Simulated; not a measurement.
**Pd2S: a trial structure relaxed**

Aim: relax Pd2S from this start, TbCd2 type (P6/mmm, No. 191), and see where it ends.

Method: DFT PBE, scalar-relativistic, plane waves, PAW.

1 further run of the same task is left out (set aside as unsound or not needed).

### 1 The structure to begin with

It takes space group P6/mmm (No. 191, hexagonal). Conventional cell: a = 4.223 Å, b = 4.223 Å, c = 2.970 Å, α = 90.00°, β = 90.00°, γ = 120.00°. Around Pd (site symmetry -6m2) lie 5 Pd at 2.44 to 2.97 Å and 6 S at 2.85 Å. S (site symmetry 6/mmm) has 12 Pd at 2.85 Å as nearest neighbours.

As a file:

```cif
data_structure
_symmetry_space_group_name_H-M 'P 1'
_symmetry_Int_Tables_number 1
_cell_length_a 4.2225
_cell_length_b 4.2225
_cell_length_c 2.9700
_cell_angle_alpha 90.000
_cell_angle_beta 90.000
_cell_angle_gamma 120.000
_cell_volume 45.86
loop_
_atom_site_label
_atom_site_type_symbol
_atom_site_fract_x
_atom_site_fract_y
_atom_site_fract_z
_atom_site_occupancy
Pd1 Pd 0.33333 0.66667 0.50000 1
Pd2 Pd 0.66667 0.33333 0.50000 1
S1 S 0.00000 0.00000 0.00000 1
```

### 2 A first look at the start

The input, input.yaml:

```yaml
crystal:
  lattice:
    - [4.2225027123, 0.0, 0.0]
    - [-2.1112513562, 3.6567946164, 0.0]
    - [0.0, 0.0, 2.9699572437]
  atoms:
    - { symbol: Pd, position: [0.3333333333, 0.6666666667, 0.5] }
    - { symbol: Pd, position: [0.6666666667, 0.3333333333, 0.5] }
    - { symbol: S, position: [0.0, 0.0, 0.0] }
basis:
  ecutwfc: 420
kpoints:
  mp_grid: { grid: [6, 6, 6] }
hamiltonian:
  xc: pbe
scf:
  occupations: { method: gaussian, width: 0.1 }
  lower_state_search: "off"
output:
  forces: true
  stress: true
  eigenvalues: true
```

Command:

```bash
$ dft run input.yaml --threads 1 --pin off --max-ram 2560MiB --backend cpu --events-out ev --progress --plain --runs-dir out
```

Output, cut to the lines that bear on the results:

```text
[...]
SCF converged after 6 iterations
Free energy (F): -14846.093439 eV
[...]
E sigma→0 (E₀):  -14846.080225 eV
Entropy (-TS):   -0.026428 eV (-8.809 meV/atom)
Fermi energy:    16.147917 eV
[...]
--- Forces (eV/Å), atoms counted from 1 ---
  atom   1  Pd    -0.00000000    -0.00000000     0.00000000
  atom   2  Pd     0.00000000     0.00000000     0.00000000
  atom   3  S     -0.00000000     0.00000000     0.00000000
[...]
--- Stress (GPa, compression-positive) ---
       17.739663       0.000000       0.000000
        0.000000      17.739663       0.000000
        0.000000       0.000000       0.506944
  P = ⅓ Tr σ = 11.9954 GPa (119.954 kbar)
--- Band table (eV; the first three rows and the last of 28) ---
  k-point 0: bands = ["-68.1346", "-68.0035", "-34.2007", "-34.2007", "-33.7026", "-33.7026", "-33.6219", "-33.5092", "1.8693", "10.8024", "10.8024", "11.6984", "12.9117", "12.9117", "13.5698", "13.5698", "13.6230", "14.4708", "15.1541", "15.1541", "16.1478", "16.6519", "16.6519", [...]
[...]
```

It took 1.9 s on 1 thread of Arm Neoverse V1, shared host; peak memory 0.3 GiB.

Read-out: pressure 12.0 GPa, largest force 0.00 eV/Å, gap on this mesh none (metal). With stress or forces this large, a rough relaxation on a coarse mesh goes ahead of the careful one.

### 3 Coarse relaxation

Edit input.yaml of step 2 so:

```diff
@@ -22 +22,6 @@
   eigenvalues: true
+relax:
+  adjacent_minimum: "off"
+  f_tol: 0.04
+  max_steps: 70
+  cell: { stress_tol: 0.4 }
```

Command:

```bash
$ dft run input.yaml --threads 1 --pin off --max-ram 2560MiB --backend cpu --events-out ev --progress --plain --runs-dir out
```

Output:

```text
Warning: RAYON_NUM_THREADS=1 ignored (pool sized by the plan → 1); use --threads N
Engine: dft, aarch64-unknown-linux-gnu
Pseudopotentials: kind: paw
Pseudopotential: Pd, paw, valence charge 18, recommended cutoff 420 eV (normal), Pd.paw
Pseudopotential: S, paw, valence charge 6, recommended cutoff 420 eV (normal), S.paw
Functional definition: PBE
  parameter kappa = 0.804
  parameter beta = 0.06672455060314922
  exchange = pbe_x(kappa = kappa, mu = beta*pi^2/3)
  correlation = pbe_c(beta = beta)
Crystal: 3 atoms, lattice volume = 45.859 Å³
Basis set: ecut = 420 eV, 903 PW (Γ), exchange–correlation on 60×60×40 points (8 copies of the dense FFT grid, shifted against one another)
Bands: 26, of which v1, the nominal top of the filled ones, is band 21 counted from 1 (20 counted from 0)
Symmetry: 24 space group operations
Space group: P6/mmm (ITA 191), of the structure as read, at distance tolerance 3.6e-5 Å
k-points: 28 of 216
Non-local potential: Pd, projectors of the file, l = 0: 2, l = 1: 2, l = 2: 2, l = 3: 1
Non-local potential: S, projectors of the file, l = 0: 2, l = 1: 2, l = 2: 2
PAW form: soft (Blöchl's): semilocal exchange-correlation on the pseudo side does not see the compensation charge
PAW one-centre angular grid: Pd, 590 points (default); XC on 64 Gauss nodes
PAW one-centre angular grid: S, 110 points (default); XC on 64 Gauss nodes
Initial density: superposition of atomic densities (neutral atoms: chi_scale 0, normalization atom), corrected by the library's trained network
Initial wavefunctions: pseudopotential atomic-orbital guess
Functional: x = pbe(κ = 0.804, μ = 0.2195149727645171), c = pbe(β = 0.06672455060314922)
SCF iter   1: F=—  HF=-14846.097587 eV  |F-HF|=—  |Δ(HF+E_count)|=         —  Δρ=8.64e-3  dr2=2.41e-2  ethr=1.77e-3  ⟨swp⟩=5.3  Hψ=3192  notcnv=0
preconditioner: auto → none  [metal: Δε(μ)=0.033 eV  Ē_g=8.323 eV  σ=0.100 eV  W_gap=0.18  n_scr=8 (ndim 8)  ℏωp=28.0 eV  f_vac=0.000  D(μ)=5.25/eV (n_scr^D=70)  sad-step TF]
SCF iter   2: F=—  HF=-14846.094548 eV  |F-HF|=—  |Δ(HF+E_count)|=   3.04e-3  Δρ=4.08e-3  dr2=7.74e-3  ethr=5.73e-5  ⟨swp⟩=1.0  Hψ=952  notcnv=0
SCF iter   3: F=—  HF=-14846.093476 eV  |F-HF|=—  |Δ(HF+E_count)|=   1.07e-3  Δρ=5.38e-4  dr2=8.96e-5  ethr=1.84e-5  ⟨swp⟩=2.6  Hψ=1049  notcnv=0
SCF iter   4: F=—  HF=-14846.093442 eV  |F-HF|=—  |Δ(HF+E_count)|=   3.43e-5  Δρ=3.15e-4  dr2=2.33e-5  ethr=2.13e-7  ⟨swp⟩=2.0  Hψ=1240  notcnv=0
SCF iter   5: F=—  HF=-14846.093439 eV  |F-HF|=—  |Δ(HF+E_count)|=   3.26e-6  Δρ=3.61e-5  dr2=2.04e-7  ethr=5.55e-8  ⟨swp⟩=2.7  Hψ=1288  notcnv=0
SCF iter   6: F=-14846.093439 eV  HF=-14846.093439 eV  |F-HF|=5.66e-9  |Δ(HF+E_count)|=   2.40e-7  Δρ=6.43e-6  dr2=7.09e-9  ethr=2.38e-10  ⟨swp⟩=5.8  Hψ=2801  notcnv=0
SCF 1 converged in 6 iterations: F = -14846.093439 eV  dr2 = 7.09e-9
relax step   1: F+E_penalty+E_count = -14846.09343882 eV  Δ(F+E_penalty+E_count) = +0.000e0 eV  max|allowed force component| = 2.190e-16 eV/Å  Δτ_max = 0.0000 Å  P = +11.995 GPa  Ω = 45.859 Å³  (6 SCF iters, dr2 threshold 1.00e-7 eV, accepted)
Crystal: 3 atoms, lattice volume = 49.480 Å³
Basis set: ecut = 420 eV, 987 PW (Γ), exchange–correlation on 60×60×40 points (8 copies of the dense FFT grid, shifted against one another)
Initial density: handed on by an earlier stage of this run
Initial wavefunctions: those handed on with the density
iter 1 solved again at ethr=3.81e-4 eV; its pass at ethr=3.10e-3 eV (dr2=1.60e-1 eV) is discarded
SCF iter   1: F=—  HF=-14846.359627 eV  |F-HF|=—  |Δ(HF+E_count)|=         —  Δρ=1.58e-2  dr2=1.61e-1  ethr=3.81e-4  ⟨swp⟩=1.0  Hψ=4172  notcnv=0
preconditioner: auto → none  [metal: Δε(μ)=0.013 eV  Ē_g=7.768 eV  σ=0.100 eV  W_gap=0.07  n_scr=8 (ndim 8)  ℏωp=26.9 eV  f_vac=0.000  D(μ)=4.70/eV (n_scr^D=56)]
SCF iter   2: F=—  HF=-14846.337304 eV  |F-HF|=—  |Δ(HF+E_count)|=   2.23e-2  Δρ=5.20e-3  dr2=2.65e-2  ethr=3.81e-4  ⟨swp⟩=1.0  Hψ=728  notcnv=0
SCF iter   3: F=—  HF=-14846.333491 eV  |F-HF|=—  |Δ(HF+E_count)|=   3.81e-3  Δρ=1.40e-3  dr2=1.77e-3  ethr=6.31e-5  ⟨swp⟩=1.0  Hψ=735  notcnv=0
SCF iter   4: F=—  HF=-14846.333288 eV  |F-HF|=—  |Δ(HF+E_count)|=   2.03e-4  Δρ=1.93e-4  dr2=9.13e-6  ethr=4.20e-6  ⟨swp⟩=1.6  Hψ=774  notcnv=0
SCF iter   5: F=—  HF=-14846.333311 eV  |F-HF|=—  |Δ(HF+E_count)|=   2.29e-5  Δρ=6.13e-5  dr2=9.64e-7  ethr=2.17e-8  ⟨swp⟩=2.2  Hψ=1256  notcnv=0
SCF iter   6: F=-14846.333312 eV  HF=-14846.333312 eV  |F-HF|=5.16e-8  |Δ(HF+E_count)|=   1.20e-6  Δρ=1.16e-5  dr2=2.39e-8  ethr=7.14e-10  ⟨swp⟩=5.2  Hψ=2884  notcnv=0
SCF 2 converged in 6 iterations: F = -14846.333312 eV  dr2 = 2.39e-8
relax step   2: F+E_penalty+E_count = -14846.33331184 eV  Δ(F+E_penalty+E_count) = -2.399e-1 eV  max|allowed force component| = 1.161e-16 eV/Å  Δτ_max = 0.0000 Å  P = -1.713 GPa  Ω = 49.480 Å³  energy of the carried Pulay correction = -1.597e-3 eV  (6 SCF iters, dr2 threshold 3.00e-7 eV, accepted)
Crystal: 3 atoms, lattice volume = 48.392 Å³
Basis set: ecut = 420 eV, 939 PW (Γ), exchange–correlation on 60×60×40 points (8 copies of the dense FFT grid, shifted against one another)
iter 1 solved again at ethr=7.05e-6 eV; its pass at ethr=3.10e-3 eV (dr2=2.96e-3 eV) is discarded
SCF iter   1: F=—  HF=-14846.350809 eV  |F-HF|=—  |Δ(HF+E_count)|=         —  Δρ=3.55e-3  dr2=2.87e-3  ethr=7.05e-6  ⟨swp⟩=1.6  Hψ=4090  notcnv=0
preconditioner: auto → none  [metal: Δε(μ)=0.003 eV  Ē_g=7.868 eV  σ=0.100 eV  W_gap=0.02  n_scr=8 (ndim 8)  ℏωp=27.2 eV  f_vac=0.000  D(μ)=4.06/eV (n_scr^D=44)]
SCF iter   2: F=—  HF=-14846.350333 eV  |F-HF|=—  |Δ(HF+E_count)|=   4.77e-4  Δρ=1.42e-3  dr2=2.95e-4  ethr=6.84e-6  ⟨swp⟩=2.6  Hψ=1122  notcnv=0
SCF iter   3: F=—  HF=-14846.350429 eV  |F-HF|=—  |Δ(HF+E_count)|=   9.62e-5  Δρ=3.55e-4  dr2=2.58e-5  ethr=7.02e-7  ⟨swp⟩=1.1  Hψ=772  notcnv=0
SCF iter   4: F=—  HF=-14846.350434 eV  |F-HF|=—  |Δ(HF+E_count)|=   5.16e-6  Δρ=6.02e-5  dr2=7.27e-7  ethr=6.13e-8  ⟨swp⟩=2.2  Hψ=1019  notcnv=0
iter 5 did not close the SCF: its close was put off for the readings that it lacked (scf_convergence_deferred on its scf_iter line)
SCF iter   5: F=-14846.350434 eV  HF=-14846.350434 eV  |F-HF|=4.13e-9  |Δ(HF+E_count)|=   3.34e-7  Δρ=1.13e-5  dr2=2.22e-8  ethr=1.73e-9  ⟨swp⟩=2.6  Hψ=1261  notcnv=0
SCF iter   6: F=-14846.350434 eV  HF=-14846.350434 eV  |F-HF|=5.53e-10  |Δ(HF+E_count)|=   1.14e-8  Δρ=1.95e-6  dr2=1.21e-9  ethr=5.30e-11  ⟨swp⟩=1.6  Hψ=2172  notcnv=0
SCF 3 converged in 6 iterations: F = -14846.350434 eV  dr2 = 1.21e-9
relax step   3: F+E_penalty+E_count = -14846.35043444 eV  Δ(F+E_penalty+E_count) = -1.712e-2 eV  max|allowed force component| = 7.401e-17 eV/Å  Δτ_max = 0.0000 Å  P = +0.077 GPa  Ω = 48.392 Å³  energy of the carried Pulay correction = -1.371e-3 eV  (6 SCF iters, dr2 threshold 3.00e-7 eV, accepted)
Crystal: 3 atoms, lattice volume = 48.563 Å³
iter 1 solved again at ethr=8.66e-7 eV; its pass at ethr=3.10e-3 eV (dr2=3.64e-4 eV) is discarded
SCF iter   1: F=—  HF=-14846.352276 eV  |F-HF|=—  |Δ(HF+E_count)|=         —  Δρ=9.80e-4  dr2=3.54e-4  ethr=8.66e-7  ⟨swp⟩=2.1  Hψ=3776  notcnv=0
preconditioner: auto → none  [metal: Δε(μ)=0.012 eV  Ē_g=7.802 eV  σ=0.100 eV  W_gap=0.07  n_scr=8 (ndim 8)  ℏωp=27.2 eV  f_vac=0.000  D(μ)=3.89/eV (n_scr^D=44)]
SCF iter   2: F=—  HF=-14846.352227 eV  |F-HF|=—  |Δ(HF+E_count)|=   4.93e-5  Δρ=3.87e-4  dr2=5.18e-5  ethr=8.42e-7  ⟨swp⟩=1.2  Hψ=741  notcnv=0
SCF iter   3: F=—  HF=-14846.352269 eV  |F-HF|=—  |Δ(HF+E_count)|=   4.20e-5  Δρ=7.82e-5  dr2=1.23e-6  ethr=1.23e-7  ⟨swp⟩=1.5  Hψ=761  notcnv=0
iter 4 did not close the SCF: its close was put off for the readings that it lacked (scf_convergence_deferred on its scf_iter line)
SCF iter   4: F=-14846.352269 eV  HF=-14846.352269 eV  |F-HF|=1.09e-7  |Δ(HF+E_count)|=   3.02e-7  Δρ=2.24e-5  dr2=1.77e-7  ethr=2.92e-9  ⟨swp⟩=2.2  Hψ=1091  notcnv=0
iter 5 did not close the SCF: its close was put off for the readings that it lacked (scf_convergence_deferred on its scf_iter line)
SCF iter   5: F=-14846.352269 eV  HF=-14846.352269 eV  |F-HF|=1.03e-9  |Δ(HF+E_count)|=   1.48e-9  Δρ=2.42e-6  dr2=7.70e-10  ethr=4.20e-10  ⟨swp⟩=2.4  Hψ=1119  notcnv=0
SCF iter   6: F=-14846.352269 eV  HF=-14846.352269 eV  |F-HF|=7.64e-11  |Δ(HF+E_count)|=  9.20e-10  Δρ=6.39e-7  dr2=7.19e-11  ethr=1.83e-12  ⟨swp⟩=1.0  Hψ=2015  notcnv=0
SCF 4 converged in 6 iterations: F = -14846.352269 eV  dr2 = 7.19e-11
relax step   4: F+E_penalty+E_count = -14846.35226930 eV  Δ(F+E_penalty+E_count) = -1.835e-3 eV  max|allowed force component| = 1.893e-16 eV/Å  Δτ_max = 0.0000 Å  P = -0.172 GPa  Ω = 48.563 Å³  energy of the carried Pulay correction = -1.387e-3 eV  (6 SCF iters, dr2 threshold 3.00e-7 eV, accepted)
Initial wavefunctions: pseudopotential atomic-orbital guess (no wavefunctions were taken with the density)
iter 1 solved again at ethr=6.98e-8 eV; its pass at ethr=3.10e-3 eV (dr2=2.93e-5 eV) is discarded
SCF iter   1: F=—  HF=-14846.352807 eV  |F-HF|=—  |Δ(HF+E_count)|=         —  Δρ=3.76e-4  dr2=2.39e-6  ethr=6.98e-8  ⟨swp⟩=2.8  Hψ=4797  notcnv=0
preconditioner: auto → none  [metal: Δε(μ)=0.012 eV  Ē_g=7.802 eV  σ=0.100 eV  W_gap=0.07  n_scr=8 (ndim 8)  ℏωp=27.2 eV  f_vac=0.000  D(μ)=3.92/eV (n_scr^D=44)]
SCF iter   2: F=—  HF=-14846.352999 eV  |F-HF|=—  |Δ(HF+E_count)|=   1.92e-4  Δρ=1.85e-4  dr2=4.83e-7  ethr=5.70e-9  ⟨swp⟩=1.5  Hψ=924  notcnv=0
SCF iter   3: F=—  HF=-14846.353046 eV  |F-HF|=—  |Δ(HF+E_count)|=   4.67e-5  Δρ=2.03e-5  dr2=9.97e-9  ethr=1.15e-9  ⟨swp⟩=2.3  Hψ=1067  notcnv=0
iter 4 did not close the SCF: its close was put off for the readings that it lacked (scf_convergence_deferred on its scf_iter line)
SCF iter   4: F=-14846.353046 eV  HF=-14846.353046 eV  |F-HF|=1.96e-9  |Δ(HF+E_count)|=   5.48e-7  Δρ=1.83e-6  dr2=6.14e-10  ethr=2.37e-11  ⟨swp⟩=2.1  Hψ=1086  notcnv=0
iter 5 did not close the SCF: its close was put off for the readings that it lacked (scf_convergence_deferred on its scf_iter line)
SCF iter   5: F=-14846.353046 eV  HF=-14846.353046 eV  |F-HF|=1.82e-12  |Δ(HF+E_count)|=   2.22e-9  Δρ=3.79e-7  dr2=2.78e-11  ethr=1.46e-12  ⟨swp⟩=2.3  Hψ=1199  notcnv=0
SCF iter   6: F=-14846.353046 eV  HF=-14846.353046 eV  |F-HF|=0.00e0  |Δ(HF+E_count)|=  1.64e-11  Δρ=6.43e-8  dr2=6.65e-13  ethr=1.00e-12  ⟨swp⟩=1.9  Hψ=1776  notcnv=0
SCF 5 converged in 6 iterations: F = -14846.353046 eV  dr2 = 6.65e-13
relax step   5: F+E_penalty+E_count = -14846.35304644 eV  Δ(F+E_penalty+E_count) = -7.771e-4 eV  max|allowed force component| = 1.893e-16 eV/Å  Δτ_max = 0.0000 Å  P = -0.175 GPa  Ω = 48.563 Å³  stress off target by 2.78e-1 GPa  SCF on the basis re-selected at this cell (its energy is not comparable with the rows above)  (6 SCF iters)
basis re-selected at this cell: Δ(F+E_penalty+E_count) = -7.771e-4 eV, ΔP = -0.004 GPa vs the last step (what re-selecting the basis moved, of the pressure what is left beyond the Pulay correction that the steps carried, after the strain that the cell walked since its last selection, with what the two solves' SCF thresholds leave and, on support functions, any second-order correction that the steps lacked; it is no measure of the basis error at this ecutwfc). This SCF's stress stands 2.78e-1 GPa from its target on what of the cell is left free (relax.cell.stress_tol is 4.00e-1 GPa) and its largest allowed force component is 1.89e-16 eV/Å (relax.f_tol is 4.00e-2 eV/Å): within both
SCF converged after 6 iterations
Free energy (F): -14846.353046 eV
Harris-Foulkes:  -14846.353046 eV  (|F-HF|=0.00e0)
Internal energy: -14846.333458 eV  (E = F + TS)
E sigma→0 (E₀):  -14846.343252 eV
Entropy (-TS):   -0.019588 eV (-6.529 meV/atom)
Fermi energy:    14.760593 eV
--- Per-component energies (eV) ---
  E_band       = -398.338165
  E_kinetic    = 1131.577107
  E_local      = -4653.527588  (includes V_loc(G=0)·N_el)
  E_nonlocal   = 466.831982
  E_hartree    = 1915.209953
  E_xc         = -431.826751
  E_vxc        = -507.215633  (∫ρ·V_xc dr)
  E_paw        = -8102.488415  (= ΣΔE_a)
  E_vpaw       = -666.424329  (= ΣTr[D̂ρ^β])
  E_aug_tail   = 0.000375  (compensation charges beyond the density's cutoff)
  E_ewald      = -5172.110122
  E_smearing   = -0.019588  (= −TS)
  E_closure    = -0.000000  (closes the sum)
  Σ components = -14846.353046   (vs F -14846.353046, Δ=0.00e0)
--- Forces (eV/Å), atoms counted from 1 ---
  atom   1  Pd    -0.00000000    -0.00000000     0.00000000
  atom   2  Pd     0.00000000     0.00000000    -0.00000000
  atom   3  S      0.00000000    -0.00000000     0.00000000
  max |Σ_I F_I| component: 2.78e-17 eV/Å
--- Stress (GPa, compression-positive) ---
       -0.123854      -0.000000       0.000000
        0.000000      -0.123854       0.000000
        0.000000       0.000000      -0.278214
  P = ⅓ Tr σ = -0.1753 GPa (-1.753 kbar)
--- Band table (eV; the first three rows and the last of 28) ---
  k-point 0: bands = ["-69.1544", "-69.0850", "-35.0833", "-35.0833", "-34.7794", "-34.7794", "-34.7126", "-34.6503", "0.7917", "9.7516", "9.7516", "10.7138", "11.9868", "11.9935", "11.9935", "12.8146", "12.9652", "12.9652", "14.1098", "14.1098", "15.3502", "15.3502", "15.9273", "18.9004", "18.9004", "23.3992"]
  k-point 1: bands = ["-69.1514", "-69.0822", "-35.0794", "-35.0794", "-34.7763", "-34.7763", "-34.7526", "-34.6874", "1.1714", "10.0210", "10.0210", "10.9198", "11.9039", "11.9039", "12.5343", "12.5343", "12.6462", "12.7649", "13.6796", "13.6796", "14.7432", "15.4536", "15.4536", "19.9539", "19.9539", "23.4896"]
  k-point 2: bands = ["-69.1454", "-69.0765", "-35.0715", "-35.0715", "-34.8319", "-34.7702", "-34.7702", "-34.7612", "2.1511", "9.4116", "10.7213", "10.7213", "11.3353", "11.3353", "12.3296", "12.3296", "12.8804", "12.8804", "13.3728", "14.2070", "15.1998", "15.4489", "15.4489", "22.3126", "22.3126", "23.1176"]
  k-point 27: bands = ["-69.1081", "-69.1081", "-35.1008", "-34.9180", "-34.9180", "-34.8345", "-34.8345", "-34.7332", "2.8731", "8.7504", "10.1878", "10.1878", "11.4728", "11.7815", "11.7815", "12.0365", "13.5162", "14.0529", "14.0529", "14.7303", "14.7303", "14.8729", "18.1787", "18.1787", "20.4900", "20.4900"]
--- Relaxed structure (4 steps of the walk, 4 accepted, 1 SCFs on fresh bases) ---
  F+E_penalty+E_count = -14846.35304644 eV   max|allowed force component| = 1.893e-16 eV/Å   (the final SCF, on the basis selected at the relaxed cell)
  cell:  # Å, volume = 48.5625 Å³
    - [4.444006707193187, 3.0381892876269726e-11, -6.815924584431005e-34]
    - [-2.2220033536229047, 3.8486227030025426, -1.1021015984026918e-33]
    - [-4.794077344874096e-34, -1.1718855731914457e-33, 2.8393645174788356]
  atoms:
    - { symbol: Pd, position: [0.3333333333333332, 0.6666666666666665, 0.5] }
    - { symbol: Pd, position: [0.6666666666666666, 0.33333333333333326, 0.5] }
    - { symbol: S, position: [4.787714364726716e-34, 6.875990593238347e-35, -3.2944368572595385e-83] }
```

Run time: 10 s. Hardware: 1 thread of Arm Neoverse V1, shared host; peak memory 0.32 GiB.

The steps of the relaxation:

| step | energy from step 1 (eV/cell) | largest force component (eV/Å) | pressure (GPa) | volume (Å³) |
| --- | --- | --- | --- | --- |
| 1 | 0.0000 | 0.0000 | 12.00 | 45.86 |
| 2 | -0.2399 | 0.0000 | -1.71 | 49.48 |
| 3 | -0.2570 | 0.0000 | 0.08 | 48.39 |
| 4 | -0.2588 | 0.0000 | -0.17 | 48.56 |
| 5 | -0.2596 | 0.0000 | -0.18 | 48.56 |

Step 1 is the start. Step 5 repeats the geometry before it on a plane-wave basis chosen anew for that cell, so its energy need not be comparable with the rows above.

|  | before | after | change |
| --- | --- | --- | --- |
| a (Å) | 4.223 | 4.444 | +5.2 % |
| b (Å) | 4.223 | 4.444 | +5.2 % |
| c (Å) | 2.970 | 2.839 | -4.4 % |
| volume (Å³/atom) | 15.29 | 16.19 | +5.9 % |
| shortest distance (Å) | 2.438 | 2.566 | +5.2 % |
| space group (0.01 Å) | P6/mmm | P6/mmm | same |

The run keeps the 24 symmetry operations of the start, so it could not have lowered the symmetry.

(Part 1 of 2 ends here.)
